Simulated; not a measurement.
# NiS2: the cost of one run

Computed with an electronic-structure code (DFT PBE+U, scalar-relativistic, plane waves, PAW, unless a step's input says otherwise).

## Step 1: The system as given

It takes space group Pa-3 (No. 205, cubic). The conventional cell has a = 5.689 Å, b = 5.689 Å, c = 5.689 Å, α = 90.00°, β = 90.00°, γ = 90.00°. Around Ni (site symmetry -3) lie 6 S at 2.40 Å. S (site symmetry 3) has 1 S at 2.06 Å and 3 Ni at 2.40 Å as nearest neighbours.

Coordinates:

```cif
data_structure
_symmetry_space_group_name_H-M 'Pa-3'
_symmetry_Int_Tables_number 205
_cell_length_a 5.6893
_cell_length_b 5.6893
_cell_length_c 5.6893
_cell_angle_alpha 90.000
_cell_angle_beta 90.000
_cell_angle_gamma 90.000
_cell_volume 184.15
loop_
_atom_site_label
_atom_site_type_symbol
_atom_site_symmetry_multiplicity
_atom_site_Wyckoff_symbol
_atom_site_fract_x
_atom_site_fract_y
_atom_site_fract_z
_atom_site_occupancy
Ni1 Ni 4 a 0.00000 0.00000 0.00000 1
S1 S 8 c 0.39550 0.39550 0.39550 1
```

The structure rests on an entry of the Crystallography Open Database; cell or positions may have been set otherwise for this series.

## Step 2: Single point: NiS2, moments +−+−

Input file input.yaml:

```yaml
crystal:
  lattice:
    - [5.6893, 0.0, 0.0]
    - [0.0, 5.6893, 0.0]
    - [0.0, 0.0, 5.6893]
  atoms:
    - { symbol: Ni, position: [0.0, 0.0, 0.0], spin: 1.5 }
    - { symbol: Ni, position: [0.5, 0.0, 0.5], spin: -1.5 }
    - { symbol: Ni, position: [0.5, 0.5, 0.0], spin: 1.5 }
    - { symbol: Ni, position: [0.0, 0.5, 0.5], spin: -1.5 }
    - { symbol: S, position: [0.3955, 0.3955, 0.3955] }
    - { symbol: S, position: [0.1045, 0.6045, 0.8955] }
    - { symbol: S, position: [0.8955, 0.1045, 0.6045] }
    - { symbol: S, position: [0.6045, 0.8955, 0.1045] }
    - { symbol: S, position: [0.6045, 0.6045, 0.6045] }
    - { symbol: S, position: [0.8955, 0.3955, 0.1045] }
    - { symbol: S, position: [0.1045, 0.8955, 0.3955] }
    - { symbol: S, position: [0.3955, 0.1045, 0.8955] }
magnetization:
  spin_polarized: true
scf:
  occupations: { method: gaussian, width: 0.02 }
output:
  forces: true
  stress: true
  populations: true
  write_density: true
  write_potential: true
  elf: true
  volumetric_format: npy
hamiltonian:
  hubbard: { sites: [{ species: Ni, l: d, u_eff: 3.0 }] }
  xc: pbe
kpoints:
  mp_grid: { grid: [6, 6, 6] }
```

The run is started by

```sh
> dft run input.yaml --threads 4 --pin off --max-ram 8192MiB --backend cpu --events-out ev --progress --plain --runs-dir out
```

Q: Estimate wall time and peak memory on 4 threads of Intel Xeon Platinum 8488C (Sapphire Rapids), shared host.

About 61 s, with a peak of 2.1 GiB.
